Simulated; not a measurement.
# TaMo2Au2: from a guess to a relaxed structure

Where does this trial cell of TaMo2Au2 go when cell and atoms are let free?

Method: DFT PBE, scalar-relativistic, plane waves, PAW.

## 1. The starting structure

The structure is hexagonal, space group P6/mmm (No. 191). The conventional cell has a = 3.990 Å, b = 3.990 Å, c = 7.031 Å, α = 90.00°, β = 90.00°, γ = 120.00°. Around Ta (site symmetry 6/mmm) lie 2 Mo at 2.35 Å. Around Mo (site symmetry 6mm) lie 1 Mo at 2.33 Å and 1 Ta at 2.35 Å and 6 Au at 2.58 Å. Around Au (site symmetry -6m2) lie 3 Au at 2.30 Å and 6 Mo at 2.58 Å.

Coordinates:

```
CELL_PARAMETERS angstrom
3.99021 0.00000 0.00000
-1.99510 3.45562 0.00000
0.00000 0.00000 7.03089
ATOMIC_POSITIONS crystal
Ta 0.00000 0.00000 0.50000
Mo 0.00000 0.00000 0.16536
Mo 0.00000 0.00000 0.83464
Au 0.33333 0.66667 0.00000
Au 0.66667 0.33333 0.00000
```

Recipe of the guess: random cell by space group and Wyckoff sites (P6/mmm, No. 191). Its size is a rough estimate.

## 2. The guess as it stands, on a coarse mesh

The input, input.yaml:

```yaml
crystal:
  lattice:
    - [3.99020643, 0.0, 0.0]
    - [-1.99510321, 3.45562013, 0.0]
    - [0.0, 0.0, 7.03089277]
  atoms:
    - { symbol: Ta, position: [0.0, 0.0, 0.5] }
    - { symbol: Mo, position: [0.0, 0.0, 0.16536154] }
    - { symbol: Mo, position: [0.0, 0.0, 0.83463846] }
    - { symbol: Au, position: [0.33333333, 0.66666667, 0.0] }
    - { symbol: Au, position: [0.66666667, 0.33333333, 0.0] }
basis:
  ecutwfc: 420
kpoints:
  mp_grid: { grid: [6, 6, 4] }
hamiltonian:
  xc: pbe
scf:
  occupations: { method: gaussian, width: 0.1 }
  lower_state_search: "off"
output:
  forces: true
  stress: true
  eigenvalues: true
```

The run is started by

```console
dft run input.yaml --threads 1 --pin off --max-ram 2560MiB --backend cpu --events-out ev --progress --plain --runs-dir out
```

Output (excerpt; [...] marks lines left out):

```text
[...]
SCF converged after 8 iterations
Free energy (F): -46130.026863 eV
[...]
E sigma→0 (E₀):  -46130.017301 eV
Entropy (-TS):   -0.019125 eV (-3.825 meV/atom)
Fermi energy:    17.476672 eV
[...]
--- Forces (eV/Å), atoms counted from 1 ---
  atom   1  Ta     0.00000000     0.00000000     0.00000000
  atom   2  Mo     0.00000000     0.00000000     6.39519985
  atom   3  Mo     0.00000000    -0.00000000    -6.39519985
  atom   4  Au    -0.00000000     0.00000000    -0.00000000
  atom   5  Au     0.00000000     0.00000000     0.00000000
[...]
--- Stress (GPa, compression-positive) ---
       67.465896      -0.000000      -0.000000
       -0.000000      67.465896       0.000000
       -0.000000       0.000000      35.132688
  P = ⅓ Tr σ = 56.6882 GPa (566.882 kbar)
--- Band table (eV; the first three rows and the last of 21) ---
[...]
```

It took 11 s on 1 thread of Arm Neoverse N1, shared host; peak memory 0.4 GiB.

From the probe: pressure 56.7 GPa, largest force 6.40 eV/Å, gap on this mesh none (metal). A guess like this is first relaxed loosely on the coarse mesh.

## 3. Rough relaxation on the coarse mesh

input.yaml: that of step 2 with these lines changed.

```diff
@@ -24 +24,6 @@
   eigenvalues: true
+relax:
+  adjacent_minimum: "off"
+  f_tol: 0.04
+  max_steps: 70
+  cell: { stress_tol: 0.4 }
```

The run is started by

```console
dft run input.yaml --threads 1 --pin off --max-ram 2560MiB --backend cpu --events-out ev --progress --plain --runs-dir out
```

Output:

```text
Warning: RAYON_NUM_THREADS=1 ignored (pool sized by the plan → 1); use --threads N
Engine: dft, aarch64-unknown-linux-gnu
Pseudopotentials: kind: paw
Pseudopotential: Ta, paw, valence charge 13, recommended cutoff 420 eV (normal), Ta.paw
Pseudopotential: Mo, paw, valence charge 14, recommended cutoff 420 eV (normal), Mo.paw
Pseudopotential: Au, paw, valence charge 19, recommended cutoff 420 eV (normal), Au.paw
Functional definition: PBE
  parameter kappa = 0.804
  parameter beta = 0.06672455060314922
  exchange = pbe_x(kappa = kappa, mu = beta*pi^2/3)
  correlation = pbe_c(beta = beta)
Crystal: 5 atoms, lattice volume = 96.946 Å³
Basis set: ecut = 420 eV, 1943 PW (Γ), exchange–correlation on 54×54×96 points (8 copies of the dense FFT grid, shifted against one another)
Bands: 48, of which v1, the nominal top of the filled ones, is band 40 counted from 1 (39 counted from 0)
Symmetry: 24 space group operations
Space group: P6/mmm (ITA 191), of the structure as read, at distance tolerance 4.6e-5 Å
k-points: 21 of 144
Non-local potential: Ta, projectors of the file, l = 0: 3, l = 1: 2, l = 2: 2, l = 3: 1
Non-local potential: Mo, projectors of the file, l = 0: 3, l = 1: 2, l = 2: 2, l = 3: 1
Non-local potential: Au, projectors of the file, l = 0: 3, l = 1: 2, l = 2: 2, l = 3: 1
PAW form: soft (Blöchl's): semilocal exchange-correlation on the pseudo side does not see the compensation charge
PAW one-centre angular grid: Ta, 590 points (default); XC on 64 Gauss nodes
PAW one-centre angular grid: Mo, 590 points (default); XC on 64 Gauss nodes
PAW one-centre angular grid: Au, 590 points (default); XC on 64 Gauss nodes
Initial density: superposition of atomic densities (neutral atoms: chi_scale 0, normalization atom), corrected by the library's trained network
Initial wavefunctions: pseudopotential atomic-orbital guess
Functional: x = pbe(κ = 0.804, μ = 0.2195149727645171), c = pbe(β = 0.06672455060314922)
SCF iter   1: F=—  HF=-46130.123037 eV  |F-HF|=—  |Δ(HF+E_count)|=         —  Δρ=1.65e-2  dr2=8.36e-1  ethr=1.77e-3  ⟨swp⟩=6.9  Hψ=3723  notcnv=0
preconditioner: auto → Kerker (q_TF=auto, 2.637 Å⁻¹)  [metal: Δε(μ)=0.059 eV  Ē_g=7.082 eV  σ=0.100 eV  W_gap=0.32  n_scr=34 (ndim 8)  ℏωp=23.6 eV  f_vac=0.000  D(μ)=4.43/eV (n_scr^D=36)]
SCF iter   2: F=—  HF=-46130.062570 eV  |F-HF|=—  |Δ(HF+E_count)|=   6.05e-2  Δρ=9.61e-3  dr2=3.04e-1  ethr=1.06e-3  ⟨swp⟩=1.2  Hψ=1182  notcnv=0  defer=1
SCF iter   3: F=—  HF=-46130.027120 eV  |F-HF|=—  |Δ(HF+E_count)|=   3.54e-2  Δρ=1.01e-3  dr2=1.36e-3  ethr=3.85e-4  ⟨swp⟩=2.0  Hψ=1258  notcnv=0  defer=1
SCF iter   4: F=—  HF=-46130.026889 eV  |F-HF|=—  |Δ(HF+E_count)|=   2.32e-4  Δρ=3.17e-4  dr2=1.54e-4  ethr=1.73e-6  ⟨swp⟩=2.1  Hψ=1733  notcnv=0  defer=25
SCF iter   5: F=—  HF=-46130.026872 eV  |F-HF|=—  |Δ(HF+E_count)|=   1.66e-5  Δρ=8.18e-5  dr2=1.39e-5  ethr=1.95e-7  ⟨swp⟩=2.0  Hψ=1260  notcnv=0  defer=25
SCF iter   6: F=—  HF=-46130.026863 eV  |F-HF|=—  |Δ(HF+E_count)|=   8.68e-6  Δρ=2.88e-5  dr2=1.55e-6  ethr=1.76e-8  ⟨swp⟩=2.0  Hψ=1303  notcnv=0  defer=35
SCF iter   7: F=—  HF=-46130.026863 eV  |F-HF|=—  |Δ(HF+E_count)|=   7.52e-8  Δρ=6.46e-6  dr2=1.62e-7  ethr=1.96e-9  ⟨swp⟩=2.2  Hψ=1379  notcnv=0  defer=35
SCF iter   8: F=-46130.026863 eV  HF=-46130.026863 eV  |F-HF|=1.92e-9  |Δ(HF+E_count)|=   1.79e-8  Δρ=2.10e-6  dr2=5.51e-9  ethr=1.27e-10  ⟨swp⟩=11.2  Hψ=3954  notcnv=0
SCF 1 converged in 8 iterations: F = -46130.026863 eV  dr2 = 5.51e-9
relax step   1: F+E_penalty+E_count = -46130.02686343 eV  Δ(F+E_penalty+E_count) = +0.000e0 eV  max|allowed force component| = 6.395e0 eV/Å  Δτ_max = 0.0000 Å  P = +56.688 GPa  Ω = 96.946 Å³  (8 SCF iters, dr2 threshold 1.00e-7 eV, accepted)
Crystal: 5 atoms, lattice volume = 109.200 Å³
Basis set: ecut = 420 eV, 2071 PW (Γ), exchange–correlation on 54×54×96 points (8 copies of the dense FFT grid, shifted against one another)
Initial density: handed on by an earlier stage of this run
Initial wavefunctions: those handed on with the density
SCF iter   1: F=—  HF=-46133.958504 eV  |F-HF|=—  |Δ(HF+E_count)|=         —  Δρ=2.41e-2  dr2=3.12e0  ethr=3.10e-3  ⟨swp⟩=7.0  Hψ=3966  notcnv=0
preconditioner: auto → Kerker (q_TF=auto, 2.585 Å⁻¹)  [metal: Δε(μ)=0.010 eV  Ē_g=6.448 eV  σ=0.100 eV  W_gap=0.06  n_scr=34 (ndim 8)  ℏωp=22.2 eV  f_vac=0.000  D(μ)=6.98/eV (n_scr^D=66)]
SCF iter   2: F=—  HF=-46133.707065 eV  |F-HF|=—  |Δ(HF+E_count)|=   2.51e-1  Δρ=1.31e-2  dr2=1.11e0  ethr=3.10e-3  ⟨swp⟩=1.0  Hψ=1176  notcnv=0
SCF iter   3: F=—  HF=-46133.567374 eV  |F-HF|=—  |Δ(HF+E_count)|=   1.40e-1  Δρ=2.88e-3  dr2=2.85e-2  ethr=1.41e-3  ⟨swp⟩=2.0  Hψ=1272  notcnv=0  defer=24
SCF iter   4: F=—  HF=-46133.561598 eV  |F-HF|=—  |Δ(HF+E_count)|=   5.78e-3  Δρ=9.94e-4  dr2=4.14e-3  ethr=3.60e-5  ⟨swp⟩=2.4  Hψ=1780  notcnv=0  defer=35
SCF iter   5: F=—  HF=-46133.560821 eV  |F-HF|=—  |Δ(HF+E_count)|=   7.77e-4  Δρ=3.70e-4  dr2=2.72e-4  ethr=5.24e-6  ⟨swp⟩=2.0  Hψ=1249  notcnv=0  defer=35
SCF iter   6: F=—  HF=-46133.560748 eV  |F-HF|=—  |Δ(HF+E_count)|=   7.28e-5  Δρ=9.58e-5  dr2=1.34e-5  ethr=3.45e-7  ⟨swp⟩=2.0  Hψ=1259  notcnv=0  defer=35
SCF iter   7: F=—  HF=-46133.560750 eV  |F-HF|=—  |Δ(HF+E_count)|=   2.17e-6  Δρ=2.83e-5  dr2=1.02e-6  ethr=1.69e-8  ⟨swp⟩=2.0  Hψ=1275  notcnv=0  defer=35
SCF iter   8: F=-46133.560751 eV  HF=-46133.560751 eV  |F-HF|=2.17e-8  |Δ(HF+E_count)|=   2.68e-7  Δρ=6.10e-6  dr2=4.13e-8  ethr=6.33e-10  ⟨swp⟩=10.6  Hψ=4030  notcnv=0
SCF 2 converged in 8 iterations: F = -46133.560751 eV  dr2 = 4.13e-8
relax step   2: F+E_penalty+E_count = -46133.56075075 eV  Δ(F+E_penalty+E_count) = -3.534e0 eV  max|allowed force component| = 1.080e0 eV/Å  Δτ_max = 0.0757 Å  P = +20.453 GPa  Ω = 109.200 Å³  energy of the carried Pulay correction = -4.837e-3 eV  (8 SCF iters, dr2 threshold 5.00e-7 eV, accepted)
Crystal: 5 atoms, lattice volume = 119.079 Å³
Basis set: ecut = 420 eV, 2323 PW (Γ), exchange–correlation on 54×54×96 points (8 copies of the dense FFT grid, shifted against one another)
SCF iter   1: F=—  HF=-46134.671494 eV  |F-HF|=—  |Δ(HF+E_count)|=         —  Δρ=2.20e-2  dr2=3.43e0  ethr=3.10e-3  ⟨swp⟩=6.0  Hψ=3134  notcnv=0
preconditioner: auto → Kerker (q_TF=auto, 2.548 Å⁻¹)  [metal: Δε(μ)=0.011 eV  Ē_g=5.808 eV  σ=0.100 eV  W_gap=0.06  n_scr=34 (ndim 8)  ℏωp=21.3 eV  f_vac=0.001  D(μ)=8.08/eV (n_scr^D=98)]
SCF iter   2: F=—  HF=-46134.458975 eV  |F-HF|=—  |Δ(HF+E_count)|=   2.13e-1  Δρ=1.11e-2  dr2=1.02e0  ethr=3.10e-3  ⟨swp⟩=1.0  Hψ=1176  notcnv=0
SCF iter   3: F=—  HF=-46134.363444 eV  |F-HF|=—  |Δ(HF+E_count)|=   9.55e-2  Δρ=2.40e-3  dr2=1.77e-2  ethr=1.29e-3  ⟨swp⟩=2.0  Hψ=1222  notcnv=0  defer=21
SCF iter   4: F=—  HF=-46134.359707 eV  |F-HF|=—  |Δ(HF+E_count)|=   3.74e-3  Δρ=7.80e-4  dr2=4.32e-3  ethr=2.24e-5  ⟨swp⟩=2.1  Hψ=1498  notcnv=0  defer=33
SCF iter   5: F=—  HF=-46134.359132 eV  |F-HF|=—  |Δ(HF+E_count)|=   5.74e-4  Δρ=4.23e-4  dr2=3.99e-4  ethr=5.47e-6  ⟨swp⟩=2.0  Hψ=1170  notcnv=0  defer=33
SCF iter   6: F=—  HF=-46134.359026 eV  |F-HF|=—  |Δ(HF+E_count)|=   1.06e-4  Δρ=1.20e-4  dr2=3.05e-5  ethr=5.05e-7  ⟨swp⟩=2.0  Hψ=1227  notcnv=0  defer=33
SCF iter   7: F=—  HF=-46134.359026 eV  |F-HF|=—  |Δ(HF+E_count)|=   1.00e-7  Δρ=3.19e-5  dr2=1.95e-6  ethr=3.86e-8  ⟨swp⟩=2.0  Hψ=1236  notcnv=0  defer=33
SCF iter   8: F=-46134.359027 eV  HF=-46134.359027 eV  |F-HF|=4.00e-10  |Δ(HF+E_count)|=   4.45e-7  Δρ=1.08e-5  dr2=1.30e-7  ethr=6.33e-10  ⟨swp⟩=10.9  Hψ=4066  notcnv=0
SCF 3 converged in 8 iterations: F = -46134.359027 eV  dr2 = 1.30e-7
relax step   3: F+E_penalty+E_count = -46134.35902679 eV  Δ(F+E_penalty+E_count) = -7.983e-1 eV  max|allowed force component| = 4.732e-1 eV/Å  Δτ_max = 0.0094 Å  P = +6.032 GPa  Ω = 119.079 Å³  energy of the carried Pulay correction = -8.339e-3 eV  (8 SCF iters, dr2 threshold 5.00e-7 eV, accepted)
[... 13 lines left out ...]
relax step   4: F+E_penalty+E_count = -46134.56999439 eV  Δ(F+E_penalty+E_count) = -2.110e-1 eV  max|allowed force component| = 1.628e-1 eV/Å  Δτ_max = 0.0127 Å  P = +0.028 GPa  Ω = 125.611 Å³  energy of the carried Pulay correction = -1.049e-2 eV  (8 SCF iters, dr2 threshold 5.00e-7 eV, accepted)
[... 11 lines left out ...]
relax step   5: F+E_penalty+E_count = -46134.58008131 eV  Δ(F+E_penalty+E_count) = -1.009e-2 eV  max|allowed force component| = 9.116e-2 eV/Å  Δτ_max = 0.0107 Å  P = -0.217 GPa  Ω = 126.218 Å³  energy of the carried Pulay correction = -1.068e-2 eV  (6 SCF iters, dr2 threshold 5.00e-7 eV, accepted)
[... 9 lines left out ...]
relax step   6: F+E_penalty+E_count = -46134.58116066 eV  Δ(F+E_penalty+E_count) = -1.079e-3 eV  max|allowed force component| = 5.111e-4 eV/Å  Δτ_max = 0.0055 Å  P = -0.060 GPa  Ω = 126.172 Å³  energy of the carried Pulay correction = -1.067e-2 eV  (5 SCF iters, dr2 threshold 5.00e-7 eV, accepted)
[... 12 lines left out ...]
relax step   7: F+E_penalty+E_count = -46134.60991047 eV  Δ(F+E_penalty+E_count) = -2.875e-2 eV  max|allowed force component| = 2.501e-3 eV/Å  Δτ_max = 0.0000 Å  P = +0.336 GPa  Ω = 126.172 Å³  stress off target by 4.78e-1 GPa  SCF on the basis re-selected at this cell (its energy is not comparable with the rows above)  (7 SCF iters)
[... 10 lines left out ...]
relax step   8: F+E_penalty+E_count = -46134.61078121 eV  Δ(F+E_penalty+E_count) = -8.707e-4 eV  max|allowed force component| = 9.385e-3 eV/Å  Δτ_max = 0.0024 Å  P = +0.084 GPa  Ω = 126.577 Å³  energy of the carried Pulay correction = -1.048e-4 eV  (5 SCF iters, dr2 threshold 5.00e-7 eV, accepted)
iter 1 solved again at ethr=1.07e-7 eV; its pass at ethr=3.10e-3 eV (dr2=8.48e-5 eV) is discarded
SCF iter   1: F=—  HF=-46134.610877 eV  |F-HF|=—  |Δ(HF+E_count)|=         —  Δρ=6.09e-5  dr2=2.18e-7  ethr=1.07e-7  ⟨swp⟩=4.0  Hψ=6476  notcnv=0
preconditioner: auto → LDOS  [metal: Δε(μ)=0.049 eV  Ē_g=5.135 eV  σ=0.100 eV  W_gap=0.26  n_scr=34 (ndim 8)  ℏωp=20.6 eV  f_vac=0.032  D(μ)=7.81/eV (n_scr^D=96)  β→1.0]
SCF iter   2: F=—  HF=-46134.610895 eV  |F-HF|=—  |Δ(HF+E_count)|=   1.79e-5  Δρ=7.01e-6  dr2=1.21e-7  ethr=2.76e-10  ⟨swp⟩=2.6  Hψ=1897  notcnv=0
SCF iter   3: F=—  HF=-46134.610895 eV  |F-HF|=—  |Δ(HF+E_count)|=   7.96e-8  Δρ=3.21e-6  dr2=8.94e-9  ethr=1.54e-10  ⟨swp⟩=2.1  Hψ=1571  notcnv=0
SCF iter   4: F=-46134.610895 eV  HF=-46134.610895 eV  |F-HF|=3.13e-9  |Δ(HF+E_count)|=   5.50e-8  Δρ=7.01e-7  dr2=3.44e-10  ethr=4.05e-12  ⟨swp⟩=6.3  Hψ=3738  notcnv=0
SCF 9 converged in 4 iterations: F = -46134.610895 eV  dr2 = 3.44e-10
relax step   9: F+E_penalty+E_count = -46134.61089493 eV  Δ(F+E_penalty+E_count) = -1.137e-4 eV  max|allowed force component| = 9.438e-3 eV/Å  Δτ_max = 0.0000 Å  P = +0.083 GPa  Ω = 126.577 Å³  stress off target by 1.11e-1 GPa  SCF on the basis re-selected at this cell (its energy is not comparable with the rows above)  (4 SCF iters)
basis re-selected at this cell: Δ(F+E_penalty+E_count) = -1.137e-4 eV, ΔP = -0.001 GPa vs the last step (what re-selecting the basis moved, of the pressure what is left beyond the Pulay correction that the steps carried, after the strain that the cell walked since its last selection, with what the two solves' SCF thresholds leave and, on support functions, any second-order correction that the steps lacked; it is no measure of the basis error at this ecutwfc). This SCF's stress stands 1.11e-1 GPa from its target on what of the cell is left free (relax.cell.stress_tol is 4.00e-1 GPa) and its largest allowed force component is 9.44e-3 eV/Å (relax.f_tol is 4.00e-2 eV/Å): within both
SCF converged after 4 iterations
Free energy (F): -46134.610895 eV
Harris-Foulkes:  -46134.610895 eV  (|F-HF|=3.13e-9)
Internal energy: -46134.571825 eV  (E = F + TS)
E sigma→0 (E₀):  -46134.591360 eV
Entropy (-TS):   -0.039070 eV (-7.814 meV/atom)
Fermi energy:    12.228425 eV
--- Per-component energies (eV) ---
  E_band       = -1309.372715
  E_kinetic    = 2449.710326
  E_local      = -12004.827447  (includes V_loc(G=0)·N_el)
  E_nonlocal   = 449.654510
  E_hartree    = 5060.227223
  E_xc         = -1034.927319
  E_vxc        = -1203.812981  (∫ρ·V_xc dr)
  E_paw        = -34210.550650  (= ΣΔE_a)
  E_vpaw       = -1120.554267  (= ΣTr[D̂ρ^β])
  E_aug_tail   = 0.003132  (compensation charges beyond the density's cutoff)
  E_ewald      = -6843.861600
  E_smearing   = -0.039070  (= −TS)
  E_closure    = 0.000000  (closes the sum)
  Σ components = -46134.610895   (vs F -46134.610895, Δ=0.00e0)
--- Forces (eV/Å), atoms counted from 1 ---
  atom   1  Ta     0.00000000     0.00000000     0.00000000
  atom   2  Mo     0.00000000     0.00000000     0.00943827
  atom   3  Mo     0.00000000     0.00000000    -0.00943827
  atom   4  Au    -0.00000000     0.00000000     0.00000000
  atom   5  Au     0.00000000    -0.00000000     0.00000000
  max |Σ_I F_I| component: 1.73e-18 eV/Å
--- Stress (GPa, compression-positive) ---
        0.110506       0.000000       0.000000
        0.000000       0.110506       0.000000
        0.000000      -0.000000       0.026591
  P = ⅓ Tr σ = 0.0825 GPa (0.825 kbar)
--- Band table (eV; the first three rows and the last of 21) ---
  k-point 0: bands = ["-94.0243", "-93.9957", "-56.3406", "-48.8873", "-48.7217", "-45.6385", "-45.6385", "-45.3884", "-45.3884", "-45.2898", "-45.2386", "-23.6577", "-23.5447", "-23.1086", "-23.1086", "-22.8556", "-22.8556", "-22.8100", "-22.8100", "-21.3661", "3.7517", "6.1942", "6.1942", "6.3801", "6.3801", "6.8116", "6.8116", "7.0127", "8.1788", "8.4261", "8.4261", "8.7187", "9.8463", "10.3564", "10.4622", "10.4622", "10.7342", "10.7342", "11.6359", "11.6359", "12.9328", "12.9328", "13.1371", "13.1371", "14.4149", "15.1658", "16.3993", "16.3993"]
  k-point 1: bands = ["-94.0243", "-93.9957", "-56.3406", "-48.8901", "-48.7188", "-45.6385", "-45.6385", "-45.3884", "-45.3884", "-45.2898", "-45.2386", "-24.0697", "-23.0855", "-23.0855", "-22.9423", "-22.9276", "-22.9276", "-22.7609", "-22.7609", "-21.5653", "3.7811", "6.1754", "6.1754", "6.3776", "6.3776", "6.8119", "6.8119", "7.0724", "8.4269", "8.4269", "8.5152", "8.7197", "9.3155", "10.4916", "10.4916", "10.5219", "10.5219", "11.2053", "12.2389", "12.2389", "12.5111", "12.5111", "12.6863", "13.5266", "13.5266", "15.5420", "15.5420", "15.5967"]
  k-point 2: bands = ["-94.0243", "-93.9957", "-56.3406", "-48.8928", "-48.7160", "-45.6384", "-45.6384", "-45.3884", "-45.3884", "-45.2898", "-45.2386", "-24.2354", "-23.0353", "-23.0353", "-23.0021", "-23.0021", "-22.7366", "-22.7366", "-22.4273", "-21.9234", "3.8097", "6.1568", "6.1568", "6.3750", "6.3750", "6.8122", "6.8122", "7.1464", "8.4277", "8.4277", "8.5201", "8.7207", "10.2788", "10.3491", "10.3491", "10.3952", "10.5893", "10.5893", "12.1618", "12.2768", "12.2768", "12.9595", "12.9595", "13.7214", "13.7214", "14.6385", "14.6385", "15.2651"]
  k-point 20: bands = ["-94.0100", "-94.0100", "-56.3405", "-48.8944", "-48.7152", "-45.6628", "-45.5142", "-45.5142", "-45.3610", "-45.2648", "-45.2648", "-24.2330", "-23.0388", "-23.0388", "-23.0060", "-23.0060", "-22.7388", "-22.7388", "-22.4274", "-21.9220", "5.0532", "5.4147", "5.4147", "6.1056", "7.3831", "7.3831", "7.4435", "7.4435", "8.3487", "8.3487", "8.8906", "9.7894", "9.9648", "10.2322", "10.5038", "10.5038", "10.7409", "11.0373", "11.0373", "12.4465", "12.4465", "12.4723", "12.6102", "12.6102", "13.4004", "13.4004", "15.5894", "15.5894"]
--- Relaxed structure (7 steps of the walk, 7 accepted, 2 SCFs on fresh bases) ---
  F+E_penalty+E_count = -46134.61089493 eV   max|allowed force component| = 9.438e-3 eV/Å   (the final SCF, on the basis selected at the relaxed cell)
  cell:  # Å, volume = 126.5771 Å³
    - [4.504417178822484, -3.25876197749176e-9, -8.195409068005358e-27]
    - [-2.2522085865890715, 3.9009397077326846, 9.810407580941401e-18]
    - [-5.502251714708687e-33, 1.9960505223598377e-17, 7.203563705233753]
  atoms:
    - { symbol: Ta, position: [0.0, 3.851859888774472e-34, 0.49999999999999994] }
    - { symbol: Mo, position: [9.385199149966983e-20, 1.8770398323454559e-19, 0.17034728463352383] }
    - { symbol: Mo, position: [-9.385199149967041e-20, -1.877039832345454e-19, 0.829652715366476] }
    - { symbol: Au, position: [0.33333333333333326, 0.6666666666666666, 9.869150520279133e-20] }
    - { symbol: Au, position: [0.6666666666666665, 0.33333333333333326, 9.869150520279123e-20] }
```

Run time: 2 min. Hardware: 1 thread of Arm Neoverse N1, shared host; peak memory 0.45 GiB.

Step by step:

```csv
step,energy from step 1 (eV/cell),largest force component (eV/Å),pressure (GPa),volume (Å³)
1,0.0000,6.3952,56.69,96.95
2,-3.5339,1.0799,20.45,109.20
3,-4.3322,0.4732,6.03,119.08
4,-4.5431,0.1628,0.03,125.61
5,-4.5532,0.0912,-0.22,126.22
6,-4.5543,0.0005,-0.06,126.17
7,-4.5830,0.0025,0.34,126.17
8,-4.5839,0.0094,0.08,126.58
9,-4.5840,0.0094,0.08,126.58
```

Step 1 is the start. Steps 7, 9 each repeat the geometry before them on a plane-wave basis chosen anew, so the energy can jump there without any move.

|  | before | after | change |
| --- | --- | --- | --- |
| a (Å) | 3.990 | 4.504 | +12.9 % |
| b (Å) | 3.990 | 4.504 | +12.9 % |
| c (Å) | 7.031 | 7.204 | +2.5 % |
| volume (Å³/atom) | 19.39 | 25.32 | +30.6 % |
| shortest distance (Å) | 2.304 | 2.375 | +3.1 % |
| space group (0.01 Å) | P6/mmm | P6/mmm | same |

Forces and stress were held to the start's 24 operations: a distortion of lower symmetry was not tested.

[end of part 1 of 2]
